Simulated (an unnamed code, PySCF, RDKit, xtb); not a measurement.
**CH6B2N+: a search for the lowest isomer**

Given the formula CH6B2N+ (charge +1) and nothing else, which arrangement of the atoms is the most stable in the gas at 298.15 K, and what are its properties?

The funnel: GFN2-xTB relaxations, single points with a density functional, relaxations at PBE-D3(BJ)/def2-SVP, harmonic vibrations, and a last energy at a higher level. All values are calculated.

7 further runs of the same task are left out: 7 set aside as unsound or not needed.

## 1. Candidates

A program enumerates the bonding patterns with one Lewis structure each (two rings at most, one unusual centre or charged pair), with their diastereomers. O–O, O–halogen and N–halogen bonds and N–N–N chains are not drawn. That gives 49 candidates.

c022 [CH2+]BBN; c040 B[N@@H+]1BC1; c065 B=CB[NH3+]; c081 B=[N+](B)C; c082 C[NH+]1BB1; c111 [BH+]BCN; c118 B/[NH+]=B\C; c130 B=[NH+]CB; c155 B/B=C\[NH3+]; c163 B/C=B/[NH3+]; c252 [BH+]CNB; c271 [BH+][C@H](B)N; c287 CBB=[NH2+]; c300 [NH3+]B1BC1; c359 [NH3+]C1BB1; c387 B[C@@H]1B[NH2+]1; c389 B=C[NH2+]B; c390 B=[NH+]BC; c408 B/C=[NH+]/B; c437 B[B+]CN; c440 [BH+]BNC; c454 B=C(B)[NH3+]; c478 BB([CH2+])N; c533 C/B=B\[NH3+]; c542 B/C=[NH+]\B; c545 B1B[NH2+]C1; c569 B[CH+]BN; c578 B=B[NH2+]C; c596 B/B=[NH+]/C; c612 BB1C[NH2+]1; c618 C[B+]BN; c700 BB[NH+]=C; c710 [BH+]B(C)N; c730 BBC=[NH2+]; c738 B[NH2+]B=C; c747 B1CB[NH2+]1; c757 B[N+](B)=C; c789 BNB[CH2+]; c840 B/B=C/[NH3+]; c854 [BH+]CBN; and 9 more.

Candidates are built by distance geometry, with a force field where one applies, in up to four conformers (letters a to d).

## 2. Search with GFN2-xTB

All 73 starts are relaxed the same way. One of them, c996a (enumerated, embedded by distance geometry and UFF), in full:

Input file start.xyz:

```xyz
10
c996a
C      0.792049    -0.651632     2.877485
B     -0.153953     0.045503     1.827193
B     -1.656597     0.773085     1.326404
N     -0.422095     0.783171     0.506369
H      1.519075    -1.273699     2.366462
H      1.337818     0.118135     3.479992
H      0.183197    -1.247901     3.555335
H     -2.750068     1.042021     1.520207
H      0.051296     1.726046     0.442032
H     -0.471660     0.150425    -0.299466
```

Command:

```sh
$ xtb start.xyz --gfn 2 --opt --chrg 1
```

The log of the run, shortened:

```text
* xtb version 6.7.1
[...]
          :  # basis functions                  22          :
[...]
          :  # electrons                        20          :
[...]
          :  Hamiltonian                  GFN2-xTB          :
[...]
          :  net charge                          1          :
          :  unpaired electrons                  0          :
[...]
   *** convergence criteria satisfied after 12 iterations ***
[...]
   *** GEOMETRY OPTIMIZATION CONVERGED AFTER 24 ITERATIONS ***
[...]
   *** convergence criteria satisfied after 3 iterations ***
[...]
         ::                     SUMMARY                     ::
         :::::::::::::::::::::::::::::::::::::::::::::::::::::
         :: total energy             -10.113424178931 Eh    ::
         :: gradient norm              0.000645285545 Eh/a0 ::
         :: HOMO-LUMO gap              1.997463705877 eV    ::
         ::.................................................::
         :: SCC energy               -10.261380602826 Eh    ::
         :: -> isotropic ES            0.123727925513 Eh    ::
         :: -> anisotropic ES         -0.007285763802 Eh    ::
         :: -> anisotropic XC          0.001370930315 Eh    ::
         :: -> dispersion             -0.002855869207 Eh    ::
         :: repulsion energy           0.147956423895 Eh    ::
         :: add. restraining           0.000000000000 Eh    ::
         :: total charge               1.000000000000 e     ::
         :::::::::::::::::::::::::::::::::::::::::::::::::::::
[...]
        10        2.0000           -0.5931331             -16.1400 (HOMO)
        11                         -0.5197276             -14.1425 (LUMO)
[...]
          | TOTAL ENERGY              -10.113424178931 Eh   |
          | GRADIENT NORM               0.000645285545 Eh/α |
          | HOMO-LUMO GAP               1.997463705877 eV   |
           -------------------------------------------------
[...]
```

## 3. What the search left

73 of the 73 relaxations converged; 35 ended on a minimum already found. 38 distinct structures remain, the lowest 22 here:

```
label  start                  SMILES after     spin  energy (kcal/mol)           note
c789c  drawn                   B/[NH+]=B\C  singlet                0.0  bonds changed
c081a  drawn     [CH3][N]1[BH]2[H][BH]21 ‡  singlet                0.5      H-bridged
c390c  drawn                     B=[NH+]BC  singlet               11.1               
c390a  drawn                     B=[NH+]BC  singlet               12.5               
c747a  drawn      [CH2]1[BH]2[NH2][BH]12 ‡  singlet               14.6  bonds changed
c977a  drawn                    BCB=[NH2+]  singlet               20.3               
c757a  drawn                    B[N+](B)=C  singlet               22.1               
c040a  drawn                  B[N@@H+]1BC1  singlet               23.3               
c408a  drawn                   B/C=[NH+]/B  singlet               26.5               
c542a  drawn                   B/C=[NH+]\B  singlet               26.6               
c596a  drawn                   B/B=[NH+]/C  singlet               28.2               
c252b  drawn      [H]1[BH][CH2][NH][BH]1 ‡  singlet               28.7  bonds changed
c710a  drawn                    CBB=[NH2+]  singlet               29.2  bonds changed
c854a  drawn                      [BH+]CBN  singlet               29.7               
c022c  drawn                      [BH+]CBN  singlet               29.7  bonds changed
c065b  drawn                    B=CB[NH3+]  singlet               32.7               
c618a  drawn                       C[B+]BN  singlet               32.8               
c065a  drawn                    B=CB[NH3+]  singlet               33.9               
c389a  drawn  [H]1[BH]2[CH]3[NH2][BH]123 ‡  singlet               36.1      H-bridged
c996a  drawn                   CB1B[NH2+]1  singlet               36.3               
c387a  drawn              B[C@@H]1B[NH2+]1  singlet               37.3               
c909a  drawn                  BC(B)=[NH2+]  singlet               39.3
```

‡ marks the bonded skeleton alone, with all bonds drawn single: no Lewis structure was assigned that passes a check against the bond lengths.

## 4. Single points on the low minima

A choice of the minima (the low ones first, few conformers of a pattern, up to a cap) and the lowest that fell apart get a single point at r2SCAN-D4/def2-SVP on the tight-binding geometry, and one at HF/STO-3G for comparison. The lowest singlets are also tried as triplets at the same geometry (label ending in t). The first, c789c:

Input file input.yaml:

```yaml
basis:
  gaussian: {orbitals: def2-SVP}
crystal:
  periodic: [false, false, false]
  atoms:
    - symbol: C
      position_ang: [-1.876205, 1.772286, 2.422265]
    - symbol: B
      position_ang: [-1.498761, -1.006973, -0.153232]
    - symbol: B
      position_ang: [-1.641917, 1.103329, 1.118519]
    - symbol: N
      position_ang: [-1.439818, 0.446338, -0.012679]
    - symbol: H
      position_ang: [-1.288332, -1.456484, -1.204888]
    - symbol: H
      position_ang: [-1.750722, -1.642926, 0.788250]
    - symbol: H
      position_ang: [-1.218147, 0.934152, -0.878471]
    - symbol: H
      position_ang: [-2.072574, 1.038145, 3.212342]
    - symbol: H
      position_ang: [-2.740068, 2.442477, 2.413538]
    - symbol: H
      position_ang: [-1.015862, 2.355259, 2.761282]
total_charge: 1
hamiltonian: {xc: r2scan, dispersion: d4}
scf: {lower_state_search: off}
output: {orbitals: {seedname: orbitals}}
```

Command:

```sh
$ dft run input.yaml --threads 2 --pin off --max-ram 4350MiB --events-out events.jsonl --progress --plain --runs-dir runs
```

The log of the run, shortened:

```text
Warning: RAYON_NUM_THREADS=2 ignored (pool sized by the plan → 2); use --threads N
Functional definition: r2SCAN
  name "r2SCAN"
[...]
986 factors; their error is unknown
[...]
mean field -3965.32304650 eV, -145.7229341665 hartree, gradient 3.2e-6 eV, S^2 0.000000; 0 other end points of the search recorded, 0 dependent functions left out
reference -3965.32305672 eV, -145.7229345418 hartree; 14, 14 occupied and 72, 72 virtual orbitals, 986 factors
Total energy: -3965.35391495 eV, -145.7240685609 hartree
Checks for a lower state left out: stability, starts, cluster_reference, orbital_swaps, neighbouring_geometries, increment
```

It took 0.56 s on 2 threads of Intel Xeon 6975P-C (Granite Rapids), shared host.

Relative energies in kcal/mol, each column from its lowest structure that stays in one piece:

```
 label                     SMILES     spin  GFN2-xTB  HF/STO-3G  r2SCAN-D4/def2-SVP
 c789c                B/[NH+]=B\C  singlet       0.0        0.0                 0.0
 c390c                  B=[NH+]BC  singlet      11.1       13.1                13.0
 c081a  [CH3][N]1[BH]2[H][BH]21 ‡  singlet       0.5       34.5                13.7
 c747a   [CH2]1[BH]2[NH2][BH]12 ‡  singlet      14.6       10.4                14.4
 c390a                  B=[NH+]BC  singlet      12.5       16.8                17.2
 c977a                 BCB=[NH2+]  singlet      20.3       26.8                18.9
 c854a                   [BH+]CBN  singlet      29.7       44.1                27.3
 c022c                   [BH+]CBN  singlet      29.7       43.8                27.3
 c710a                 CBB=[NH2+]  singlet      29.2       35.5                27.6
 c252b   [H]1[BH][CH2][NH][BH]1 ‡  singlet      28.7       56.1                45.3
 c040a               B[N@@H+]1BC1  singlet      23.3       37.3                47.3
 c596a                B/B=[NH+]/C  singlet      28.2       46.1                47.4
 c542a                B/C=[NH+]\B  singlet      26.6       42.2                47.5
 c757a                 B[N+](B)=C  singlet      22.1       41.9                47.5
 c408a                B/C=[NH+]/B  singlet      26.5       42.7                48.2
c789ct                B/[NH+]=B\C  triplet         –          –               126.4
c390ct                  B=[NH+]BC  triplet         –          –               144.7
c081at  [CH3][N]1[BH]2[H][BH]21 ‡  triplet         –          –               148.7
```

‡ marks the bonded skeleton alone, with all bonds drawn single: no Lewis structure was assigned that passes a check against the bond lengths.

## 5. A second chance for lost patterns

Some ordinary bonding patterns rearranged or fell apart under GFN2-xTB. Their starts are relaxed at r2SCAN-D4/def2-SVP instead (label ending in r). The first, c163ar:

Input file input.yaml:

```yaml
crystal:
  periodic: [false, false, false]
  atoms:
    - {symbol: C, position_ang: [1.499355, -1.597537, 1.640219]}
    - {symbol: B, position_ang: [0.776072, -0.648652, 2.691132]}
    - {symbol: B, position_ang: [1.117851, -1.262833, 0.196107]}
    - {symbol: "N", position_ang: [0.749506, -1.016675, -1.501535]}
    - {symbol: H, position_ang: [-0.422728, -0.661767, 2.691969]}
    - {symbol: H, position_ang: [1.320840, 0.406055, 2.906523]}
    - {symbol: H, position_ang: [2.166472, -2.385816, 1.876487]}
    - {symbol: H, position_ang: [-0.170068, -1.417391, -1.582269]}
    - {symbol: H, position_ang: [0.844170, 0.000962, -1.604072]}
    - {symbol: H, position_ang: [1.515369, -1.617620, -1.947457]}
basis:
  gaussian:
    orbitals: def2-SVP
total_charge: 1
hamiltonian:
  xc: r2scan
  dispersion: d4
scf:
  lower_state_search: off
relax:
  f_tol: 0.01
output: {orbitals: {seedname: orbitals}}
```

Command:

```sh
$ dft run input.yaml --threads 2 --pin off --max-ram 4350MiB --events-out events.jsonl --progress --plain --runs-dir runs
```

The log of the run, shortened:

```text
Warning: RAYON_NUM_THREADS=2 ignored (pool sized by the plan → 2); use --threads N
[...]
[... 2 set-up lines as earlier in the session ...]
[...]
986 factors; their error is unknown
[...]
mean field -3960.76142075 eV, -145.5552975121 hartree, gradient 3.1e-6 eV, S^2 0.000000; 0 other end points of the search recorded, 0 dependent functions left out
[...]
reference -3960.76143113 eV, -145.5552978936 hartree; 14, 14 occupied and 72, 72 virtual orbitals, 986 factors
[...]
Atom 6 at     2.760468    -2.206699     1.620483 Å, force     0.001636     0.000585    -0.001879 eV/Å
Atom 7 at    -0.336534    -1.393730    -1.142842 Å, force     0.007589     0.003181     0.001184 eV/Å
Atom 8 at     0.647675    -0.085298    -1.368566 Å, force    -0.000830    -0.006842     0.001989 eV/Å
Atom 9 at     1.273258    -1.617873    -1.474022 Å, force    -0.003978     0.003039     0.002100 eV/Å
Dipole moment:    -0.403513     0.123032    -1.046972 e Å
Checks for a lower state left out: stability, starts, cluster_reference, orbital_swaps, neighbouring_geometries, increment
```

Run time: 21 s. Hardware: 2 threads of Intel Xeon 6975P-C (Granite Rapids), shared host.

Energies at r2SCAN-D4/def2-SVP after that relaxation, from the lowest structure of the screen (which was not relaxed at this level):

```csv
label,SMILES,spin,energy (kcal/mol)
c163ar,[NH3][B]12[H][BH]1[CH]2 ‡,singlet,15.8
```

‡ marks the bonded skeleton alone, with all bonds drawn single: no Lewis structure was assigned that passes a check against the bond lengths.

(Continued in part 2 of 3.)
